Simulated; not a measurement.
# Li: from a guess to a relaxed structure, part 2 of 2

The task: take a trial cell of Li to zero force and stress.

DFT PBE, scalar-relativistic, plane waves, PAW. The steps go on from the part before.

## Step 4: Final relaxation

The end of the coarse run is made exact in the group found at a tolerance of 0.06 Å and reduced to its primitive cell.

The input, input.yaml:

```yaml
crystal:
  lattice:
    - [-2.9808311722, 2.9808311722, 4.2558562787]
    - [2.9808311722, -2.9808311722, 4.2558562787]
    - [2.9808311722, 2.9808311722, -4.2558562787]
  atoms:
    - { symbol: Li, position: [0.375, 0.625, 0.75] }
    - { symbol: Li, position: [0.875, 0.625, 0.25] }
    - { symbol: Li, position: [0.375, 0.625, 0.25] }
    - { symbol: Li, position: [0.375, 0.125, 0.75] }
basis:
  ecutwfc: 420
kpoints:
  mp_grid: { grid: [12, 12, 12] }
hamiltonian:
  xc: pbe
scf:
  occupations: { method: gaussian, width: 0.1 }
output:
  forces: true
  stress: true
  eigenvalues: true
relax:
  adjacent_minimum: "off"
  f_tol: 0.01
  max_steps: 80
  cell: { stress_tol: 0.05 }
```

Command:

```bash
$ dft run input.yaml --threads 1 --pin off --max-ram 2560MiB --backend cpu --events-out ev --progress --plain --runs-dir out
```

The log of the run, cut to the lines that bear on the results:

```text
Warning: RAYON_NUM_THREADS=1 ignored (pool sized by the plan → 1); use --threads N
[...]
Pseudopotentials: kind: paw
Pseudopotential: Li, paw, valence charge 3, recommended cutoff 420 eV (normal), Li.paw
Functional definition: PBE
[...]
Crystal: 4 atoms, lattice volume = 151.259 Å³
Basis set: ecut = 420 eV, 2923 PW (Γ), exchange–correlation on 90×90×90 points (8 copies of the dense FFT grid, shifted against one another)
Bands: 10, of which v1, the nominal top of the filled ones, is band 6 counted from 1 (5 counted from 0)
Symmetry: 16 space group operations
Space group: I41/amd (ITA 141), of the structure as read, at distance tolerance 5.3e-5 Å
k-points: 163 of 1728
[...]
SCF iter   1: F=—  HF=-817.024241 eV  |F-HF|=—  |Δ(HF+E_count)|=         —  Δρ=1.67e-3  dr2=8.69e-3  ethr=1.77e-3  ⟨swp⟩=4.2  Hψ=9146  notcnv=0
[...]
        0.000000       0.000000      -0.007309
  P = ⅓ Tr σ = 0.0054 GPa (0.054 kbar)
--- Band table (eV; the first three rows and the last of 163) ---
  k-point 0: bands = ["-47.7819", "-47.7666", "-47.7663", "-47.7663", "-3.1919", "-0.3208", "1.2621", "1.2683", "1.2683", "3.0991"]
[...]
--- Relaxed structure (3 steps of the walk, 3 accepted, 1 SCFs on fresh bases) ---
  F+E_penalty+E_count = -817.02764321 eV   max|allowed force component| = 9.664e-30 eV/Å   (the final SCF, on the basis selected at the relaxed cell)
  cell:  # Å, volume = 150.1416 Å³
    - [-2.9774487816746293, 2.9774487816746293, 4.234014379998808]
    - [2.9774487816746293, -2.9774487816746293, 4.234014379998808]
    - [2.9774487816746293, 2.9774487816746293, -4.234014379998808]
  atoms:
    - { symbol: Li, position: [0.375, 0.6250000000000001, 0.7500000000000001] }
    - { symbol: Li, position: [0.8750000000000002, 0.6250000000000001, 0.25000000000000006] }
    - { symbol: Li, position: [0.37500000000000006, 0.6250000000000001, 0.25000000000000006] }
    - { symbol: Li, position: [0.375, 0.12500000000000006, 0.75] }
```

Wall time 53 s (1 thread of Arm Neoverse V1, shared host); peak memory 0.55 GiB.

Step by step:

```csv
step,E - E(step 1) (eV/cell),largest force component (eV/Å),pressure (GPa),volume (Å³)
1,0.0000,0.0000,-0.03,151.26
2,-0.0001,0.0000,-0.02,150.91
3,-0.0002,0.0000,0.01,150.14
4,-0.0002,0.0000,0.01,150.14
```

Step 1 is the start. Step 4 repeats the geometry before it on a plane-wave basis chosen anew for that cell, so its energy need not be comparable with the rows above.

Lengths and angles in the start's conventional setting:

|  | before | after | change |
| --- | --- | --- | --- |
| a (Å) | 5.962 | 5.955 | -0.1 % |
| b (Å) | 5.962 | 5.955 | -0.1 % |
| c (Å) | 8.512 | 8.468 | -0.5 % |
| volume (Å³/atom) | 37.81 | 37.54 | -0.7 % |
| shortest distance (Å) | 2.981 | 2.977 | -0.1 % |
| space group (0.01 Å) | I4_1/amd | I4_1/amd | same |

The run keeps the 16 symmetry operations of the start, so it could not have lowered the symmetry.

## Step 5: Changing settings: ecutwfc 29.4 Ry, ecutrho_ratio 4

Edit input.yaml of step 4 so:

```diff
@@ -11,3 +11,4 @@
 basis:
-  ecutwfc: 420
+  ecutwfc: "29.4 Ry"
+  ecutrho_ratio: 4
 kpoints:
@@ -20,4 +21,4 @@
   forces: true
+  eigenvalues: true
   stress: true
-  eigenvalues: true
 relax:
```

Command:

```bash
$ dft run input.yaml --threads 1 --pin off --max-ram 2560MiB --backend cpu --events-out ev --progress --plain --runs-dir out
```

The log of the run, cut to the lines that bear on the results:

```text
Warning: basis.ecutwfc = 400.00737781602356 eV is below the records' recommended 420 eV, and the density's cutoff is lower with it unless basis.ecutrho_ratio is high enough to keep the records' density cutoff: compare with a run at a higher cutoff
Warning: basis.ecutrho_ratio = 4 (ecutrho = 1600.0295112640943 eV) is below the records' recommended 1680 eV
Warning: RAYON_NUM_THREADS=1 ignored (pool sized by the plan → 1); use --threads N
[...]
[... 3 set-up lines as earlier in the session ...]
[...]
Crystal: 4 atoms, lattice volume = 151.259 Å³
Basis set: ecut = 400.00737781602356 eV, 2733 PW (Γ), exchange–correlation on 80×80×80 points (8 copies of the dense FFT grid, shifted against one another)
Bands: 10, of which v1, the nominal top of the filled ones, is band 6 counted from 1 (5 counted from 0)
[... 2 set-up lines as earlier in the session ...]
k-points: 163 of 1728
[...]
  atom   3  Li     0.00000000    -0.00000000    -0.00000000
  atom   4  Li     0.00000000     0.00000000    -0.00000000
[...]
--- Stress (GPa, compression-positive) ---
        0.011633      -0.000000       0.000000
       -0.000000       0.011633       0.000000
       -0.000000      -0.000000      -0.007400
  P = ⅓ Tr σ = 0.0053 GPa (0.053 kbar)
--- Band table (eV; the first three rows and the last of 163) ---
  k-point 0: bands = ["-47.7819", "-47.7666", "-47.7663", "-47.7663", "-3.1919", "-0.3208", "1.2620", "1.2682", "1.2682", "3.0990"]
[...]
--- Relaxed structure (3 steps of the walk, 3 accepted, 1 SCFs on fresh bases) ---
  F+E_penalty+E_count = -817.02761511 eV   max|allowed force component| = 1.622e-29 eV/Å   (the final SCF, on the basis selected at the relaxed cell)
  cell:  # Å, volume = 150.1426 Å³
    - [-2.9774489314862933, 2.9774489314862933, 4.234043003395631]
    - [2.9774489314862933, -2.9774489314862933, 4.234043003395631]
    - [2.9774489314862933, 2.9774489314862933, -4.234043003395631]
  atoms:
    - { symbol: Li, position: [0.375, 0.625, 0.75] }
    - { symbol: Li, position: [0.8750000000000002, 0.6250000000000001, 0.25000000000000006] }
    - { symbol: Li, position: [0.37500000000000006, 0.6250000000000001, 0.25000000000000006] }
    - { symbol: Li, position: [0.37499999999999994, 0.125, 0.75] }
```

Run time: 51 s. Hardware: 1 thread of Arm Neoverse V1, shared host; peak memory 0.52 GiB.

```csv
run,ending,energy change,pressure (GPa),gap (eV),force (eV/Å),cycles,time
step 4,converged,0,0.0,0.00,0.00,-,53 s
variant,converged,0.0 meV/atom,0.0,0.00,0.00,-,51 s
```

Changing the cutoff and numerical grids hardly moves the energy: 0.0 meV/atom.

## Step 6: What came out

What follows sums up all 2 parts. Changes of volume or cell count from the first structure of part 1.

```
                              quantity                                                                      value
symmetry at the end (tolerance 0.05 Å)                                                space group Fd-3m (No. 227)
                     conventional cell  a = 8.437 Å, b = 8.437 Å, c = 8.437 Å, α = 90.00°, β = 90.00°, γ = 90.00°
                                volume                                                              37.54 Å³/atom
        energy over the standard state                                                              +0.43 eV/atom
                       gap on the mesh                                                               none (metal)
```

What this shows: The symmetry goes from space group Imma (No. 74) to space group Fd-3m (No. 227) (read at 0.05 Å; 0.001 Å gives I4_1/amd (No. 141)), and the volume per atom grows by 72.0 % from the first guess. It lies above the element's standard state, so it is metastable at best. No finished test with a distortion of lower symmetry is shown, so the end may be a saddle point.
